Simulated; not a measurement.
# SrHfO3 (perovskite): how the settings move a single-point run

Question: which choices in the input matter for SrHfO3 (perovskite)?

Method: reference: DFT PBE, scalar-relativistic, plane waves, PAW.

## Step 1: The structure to begin with

It takes space group Pm-3m (No. 221, cubic). Conventional cell: a = 4.069 Å, b = 4.069 Å, c = 4.069 Å, α = 90.00°, β = 90.00°, γ = 90.00°. Sr (site symmetry m-3m) has 12 O at 2.88 Å in its first shell of neighbours. Hf (site symmetry m-3m) has 6 O at 2.03 Å in its first shell of neighbours. O (site symmetry 4/mmm) has 2 Hf at 2.03 Å and 4 Sr at 2.88 Å in its first shell of neighbours.

Structure file:

```
Sr Hf O
1.0
     4.06900    0.00000    0.00000
     0.00000    4.06900    0.00000
     0.00000    0.00000    4.06900
Sr Hf O
1 1 3
Cartesian
  0.0000 0.0000 0.0000
  2.0345 2.0345 2.0345
  0.0000 2.0345 2.0345
  2.0345 2.0345 0.0000
  2.0345 0.0000 2.0345
```

## Step 2: Baseline

Contents of input.yaml:

```yaml
crystal:
  lattice:
    - [4.0690007951, 0.0, 0.0]
    - [0.0, 4.0690007951, 0.0]
    - [0.0, 0.0, 4.0690007951]
  atoms:
    - { symbol: Sr, position: [0.0, 0.0, 0.0] }
    - { symbol: Hf, position: [0.5, 0.5, 0.5] }
    - { symbol: O, position: [0.0, 0.5, 0.5] }
    - { symbol: O, position: [0.5, 0.5, 0.0] }
    - { symbol: O, position: [0.5, 0.0, 0.5] }
basis:
  ecutwfc: 420
  ecutrho_ratio: 4
kpoints:
  mp_grid: { grid: [6, 6, 6] }
hamiltonian:
  xc: pbe
scf:
  occupations: { method: gaussian, width: 0.05 }
output:
  forces: true
  stress: true
  eigenvalues: true
```

Command:

```console
$ dft run input.yaml --threads 4 --pin off --max-ram 8192MiB --backend cpu --events-out ev --progress --plain --runs-dir out
```

The main lines of its log:

```text
[...]
Basis set: ecut = 420 eV, 1357 PW (Γ), exchange–correlation on 60×60×60 points (8 copies of the dense FFT grid, shifted against one another)
[...]
k-points: 20 of 216
[...]
SCF iter   1: F=—  HF=-20976.808132 eV  |F-HF|=—  |Δ(HF+E_count)|=         —  Δρ=1.41e-3  dr2=1.30e-3  ethr=1.77e-3  ⟨swp⟩=7.3  Hψ=2919  notcnv=0  defer=1
preconditioner: auto → Resta (q_TF=auto, 2.630 Å⁻¹)  ε∞=4.5  [insulator: Δε(μ)=3.859 eV  Ē_g=17.196 eV  σ=0.050 eV  W_gap=1.00  n_scr=18 (ndim 8)  ℏωp=32.0 eV  f_vac=0.014  D(μ)=0.00/eV (n_scr^D=0)  ε∞_Penn≈4.5]
SCF iter   2: F=—  HF=-20976.812878 eV  |F-HF|=—  |Δ(HF+E_count)|=   4.75e-3  Δρ=1.21e-3  dr2=8.70e-4  ethr=2.41e-6  ⟨swp⟩=3.2  Hψ=1527  notcnv=0  defer=6
[...]
SCF iter   6: F=—  HF=-20976.812749 eV  |F-HF|=—  |Δ(HF+E_count)|=   2.89e-7  Δρ=1.74e-5  dr2=2.07e-7  ethr=1.85e-10  ⟨swp⟩=9.4  Hψ=3287  notcnv=0
SCF iter   7: F=-20976.812748 eV  HF=-20976.812748 eV  |F-HF|=6.36e-9  |Δ(HF+E_count)|=   1.00e-7  Δρ=4.50e-6  dr2=1.28e-8  ethr=1.85e-10  ⟨swp⟩=3.1  Hψ=2753  notcnv=0
[...]
SCF converged after 7 iterations
Free energy (F): -20976.812748 eV
[...]
E sigma→0 (E₀):  -20976.812748 eV
Fermi energy:    13.416517 eV
[...]
  P = ⅓ Tr σ = 10.7282 GPa (107.282 kbar)
[...]
```

Wall time 0.91 s (4 threads of Arm Neoverse V2, shared host); peak memory 0.38 GiB.

## Step 3: Variant: ecutwfc 800 eV

input.yaml, as its differences from that of step 2:

```diff
@@ -12,3 +12,3 @@
 basis:
-  ecutwfc: 420
+  ecutwfc: "800 eV"
   ecutrho_ratio: 4
@@ -23,2 +23,5 @@
   stress: true
-  eigenvalues: true
+  write_density: true
+  write_potential: true
+  elf: true
+  volumetric_format: npy
```

Command:

```console
$ dft run input.yaml --threads 4 --pin off --max-ram 8192MiB --backend cpu --events-out ev --progress --plain --runs-dir out
```

The log of the run, shortened:

```text
Warning: RAYON_NUM_THREADS=4 ignored (pool sized by the plan → 4); use --threads N
[...]
Pseudopotentials: kind: paw
Pseudopotential: Sr, paw, valence charge 10, recommended cutoff 420 eV (normal), Sr.paw
Pseudopotential: Hf, paw, valence charge 26, recommended cutoff 420 eV (normal), Hf.paw
Pseudopotential: O, paw, valence charge 6, recommended cutoff 420 eV (normal), O.paw
Functional definition: PBE
[...]
Crystal: 5 atoms, lattice volume = 67.370 Å³
Basis set: ecut = 800 eV, 3431 PW (Γ), exchange–correlation on 80×80×80 points (8 copies of the dense FFT grid, shifted against one another)
Bands: 33, of which v1, the nominal top of the filled ones, is band 27 counted from 1 (26 counted from 0)
Symmetry: 48 space group operations
Space group: Pm-3m (ITA 221), of the structure as read, at distance tolerance 4.1e-5 Å
k-points: 20 of 216
[...]
SCF iter   1: F=—  HF=-20976.830343 eV  |F-HF|=—  |Δ(HF+E_count)|=         —  Δρ=1.50e-3  dr2=1.23e-3  ethr=1.77e-3  ⟨swp⟩=7.8  Hψ=2992  notcnv=0
[...]
SCF iter   7: F=-20976.835028 eV  HF=-20976.835028 eV  |F-HF|=1.91e-9  |Δ(HF+E_count)|=   2.14e-7  Δρ=5.98e-6  dr2=2.59e-8  ethr=1.85e-10  ⟨swp⟩=13.6  Hψ=5222  notcnv=0
[...]
SCF converged after 7 iterations
Free energy (F): -20976.835028 eV
[...]
E sigma→0 (E₀):  -20976.835028 eV
Fermi energy:    13.416570 eV
[...]
--- Forces (eV/Å), atoms counted from 1 ---
  atom   1  Sr     0.00000000     0.00000000    -0.00000000
  atom   2  Hf     0.00000000    -0.00000000     0.00000000
  atom   3  O      0.00000000    -0.00000000    -0.00000000
  atom   4  O      0.00000000     0.00000000    -0.00000000
  atom   5  O     -0.00000000    -0.00000000     0.00000000
[...]
--- Stress (GPa, compression-positive) ---
       10.746528       0.000000       0.000000
        0.000000      10.746528       0.000000
        0.000000       0.000000      10.746528
  P = ⅓ Tr σ = 10.7465 GPa (107.465 kbar)
--- Band table (eV; the first three rows and the last of 20) ---
[...]
```

Run time: 2.3 s. Hardware: 4 threads of Arm Neoverse V2, shared host; peak memory 0.52 GiB.

Changing the cutoff moves the energy by -4.5 meV/atom. More plane waves (800 against 420 eV) lower the energy, so the reference carries at least that much basis error.

## Step 4: Changed: dr2_threshold 1.0e-09, eigensolver.kind davidson

input.yaml, as its differences from that of step 2:

```diff
@@ -20,2 +20,4 @@
   occupations: { method: gaussian, width: 0.05 }
+  convergence: { dr2_threshold: 1.0e-09 }
+  eigensolver: { kind: davidson }
 output:
@@ -23,2 +25 @@
   stress: true
-  eigenvalues: true
```

Command:

```console
$ dft run input.yaml --threads 4 --pin off --max-ram 8192MiB --backend cpu --events-out ev --progress --plain --runs-dir out
```

The log of the run, shortened:

```text
Warning: output.stress: scf.convergence.dr2_threshold = 1e-9 eV is looser than the 5e-10 eV advised for a printed stress (1e-10 eV for each atom of the cell: 5). What an SCF threshold leaves in a stress goes as its square root, and in the free energy as the threshold itself, and one [...]
Warning: RAYON_NUM_THREADS=4 ignored (pool sized by the plan → 4); use --threads N
[...]
[... 5 set-up lines as earlier in the session ...]
[...]
Crystal: 5 atoms, lattice volume = 67.370 Å³
Basis set: ecut = 420 eV, 1357 PW (Γ), exchange–correlation on 60×60×60 points (8 copies of the dense FFT grid, shifted against one another)
Bands: 32, of which v1, the nominal top of the filled ones, is band 27 counted from 1 (26 counted from 0)
[... 2 set-up lines as earlier in the session ...]
k-points: 20 of 216
[...]
SCF iter   1: F=—  HF=-20976.811178 eV  |F-HF|=—  |Δ(HF+E_count)|=         —  Δρ=1.50e-3  dr2=1.07e-3  ethr=1.77e-3  ⟨swp⟩=9.8  Hψ=2840  notcnv=0
[...]
SCF iter   8: F=-20976.812748 eV  HF=-20976.812748 eV  |F-HF|=1.27e-10  |Δ(HF+E_count)|=   4.39e-9  Δρ=6.48e-7  dr2=2.41e-10  ethr=8.14e-12  ⟨swp⟩=3.5  Hψ=1643  notcnv=0  defer=1
[...]
SCF converged after 8 iterations
Free energy (F): -20976.812748 eV
[...]
E sigma→0 (E₀):  -20976.812748 eV
Fermi energy:    13.416480 eV
[...]
--- Forces (eV/Å), atoms counted from 1 ---
  atom   1  Sr    -0.00000000     0.00000000     0.00000000
  atom   2  Hf     0.00000000     0.00000000     0.00000000
  atom   3  O      0.00000000    -0.00000000    -0.00000000
  atom   4  O     -0.00000000    -0.00000000     0.00000000
  atom   5  O     -0.00000000    -0.00000000     0.00000000
[...]
--- Stress (GPa, compression-positive) ---
       10.727662       0.000000       0.000000
        0.000000      10.727662       0.000000
        0.000000       0.000000      10.727662
  P = ⅓ Tr σ = 10.7277 GPa (107.277 kbar)
```

It took 1.1 s on 4 threads of Arm Neoverse V2, shared host; peak memory 0.37 GiB.

With the changed convergence setting and solver the energy agrees within 0.5 meV/atom. Cost: 8 SCF cycles against 7.

## Step 5: Changing settings: preconditioner ldos

input.yaml, as its differences from that of step 2:

```diff
@@ -20,2 +20,3 @@
   occupations: { method: gaussian, width: 0.05 }
+  mixing: { preconditioner: ldos }
 output:
@@ -23,2 +24 @@
   stress: true
-  eigenvalues: true
```

Command:

```console
$ dft run input.yaml --threads 4 --pin off --max-ram 8192MiB --backend cpu --events-out ev --progress --plain --runs-dir out
```

The log of the run, shortened:

```text
Warning: RAYON_NUM_THREADS=4 ignored (pool sized by the plan → 4); use --threads N
[...]
[... 5 set-up lines as earlier in the session ...]
[...]
Crystal: 5 atoms, lattice volume = 67.370 Å³
Basis set: ecut = 420 eV, 1357 PW (Γ), exchange–correlation on 60×60×60 points (8 copies of the dense FFT grid, shifted against one another)
Bands: 32, of which v1, the nominal top of the filled ones, is band 27 counted from 1 (26 counted from 0)
[... 2 set-up lines as earlier in the session ...]
k-points: 20 of 216
[...]
SCF iter   1: F=—  HF=-20976.808249 eV  |F-HF|=—  |Δ(HF+E_count)|=         —  Δρ=1.39e-3  dr2=1.22e-3  ethr=1.77e-3  ⟨swp⟩=8.0  Hψ=2908  notcnv=0
[...]
SCF iter   8: F=-20976.812748 eV  HF=-20976.812748 eV  |F-HF|=2.55e-9  |Δ(HF+E_count)|=   3.83e-8  Δρ=7.50e-6  dr2=1.11e-8  ethr=1.85e-10  ⟨swp⟩=5.0  Hψ=2385  notcnv=0
[...]
SCF converged after 8 iterations
Free energy (F): -20976.812748 eV
[...]
E sigma→0 (E₀):  -20976.812748 eV
Fermi energy:    13.416428 eV
[...]
--- Forces (eV/Å), atoms counted from 1 ---
  atom   1  Sr     0.00000000    -0.00000000     0.00000000
  atom   2  Hf     0.00000000     0.00000000     0.00000000
  atom   3  O      0.00000000     0.00000000     0.00000000
  atom   4  O     -0.00000000    -0.00000000     0.00000000
  atom   5  O      0.00000000    -0.00000000     0.00000000
[...]
--- Stress (GPa, compression-positive) ---
       10.727505       0.000000       0.000000
        0.000000      10.727505       0.000000
        0.000000       0.000000      10.727505
  P = ⅓ Tr σ = 10.7275 GPa (107.275 kbar)
```

Wall time 0.86 s (4 threads of Arm Neoverse V2, shared host); peak memory 0.38 GiB.

Same state: the changed mixing leaves the energy within 0.5 meV/atom. Cost: 8 SCF cycles against 7.

## Step 6: Comparison

| run | ending | energy change | pressure (GPa) | gap (eV) | force (eV/Å) | cycles | time |
| --- | --- | --- | --- | --- | --- | --- | --- |
| reference | converged | 0 | 10.7 | 3.88 | 0.00 | 7 | 0.91 s |
| 1: ecutwfc 800 eV | converged | -4.5 meV/atom | 10.7 | 3.88 | 0.00 | 7 | 2.3 s |
| 2: dr2_threshold 1.0e-09, eigensolver.kind davidson | converged | 0.0 meV/atom | 10.7 | 3.88 | 0.00 | 8 | 1.1 s |
| 3: preconditioner ldos | converged | 0.0 meV/atom | 10.7 | 3.88 | 0.00 | 8 | 0.86 s |

Times don't compare one to one where runs were asked for different outputs or read a saved state (see the inputs); cycles may leave out searches for a lower state.

Residual by cycle in the longest SCF loop of each run; runs are numbered as in the table. The quantity is the density residual dr2, in eV.

| cycle | reference | run 1 | run 2 | run 3 |
| --- | --- | --- | --- | --- |
| 1 | 0.0013 | 0.00123 | 0.00107 | 0.00122 |
| 2 | 8.7e-4 | 9.0e-4 | 9.2e-5 | 0.00278 |
| 3 | 5.6e-5 | 4.0e-5 | 3.4e-5 | 1.8e-4 |
| 4 | 8.4e-6 | 9.1e-6 | 1.8e-6 | 1.1e-4 |
| 5 | 3.9e-7 | 9.8e-7 | 4.2e-7 | 1.1e-4 |
| 6 | 2.1e-7 | 1.8e-7 | 4.7e-8 | 1.7e-6 |
| 7 | 1.3e-8 | 2.6e-8 | 4.4e-9 | 1.6e-7 |
| 8 | - | - | 2.4e-10 | 1.1e-8 |

Of the converged runs whose energies compare with the reference's, «ecutwfc 800 eV» moves the energy most (-4.5 meV/atom). The gap of the reference lacks spin-orbit coupling, though the cell holds Hf.

The gaps are Kohn-Sham values of a semilocal functional, not quasiparticle or optical gaps. Such gaps usually fall short of the measured ones.
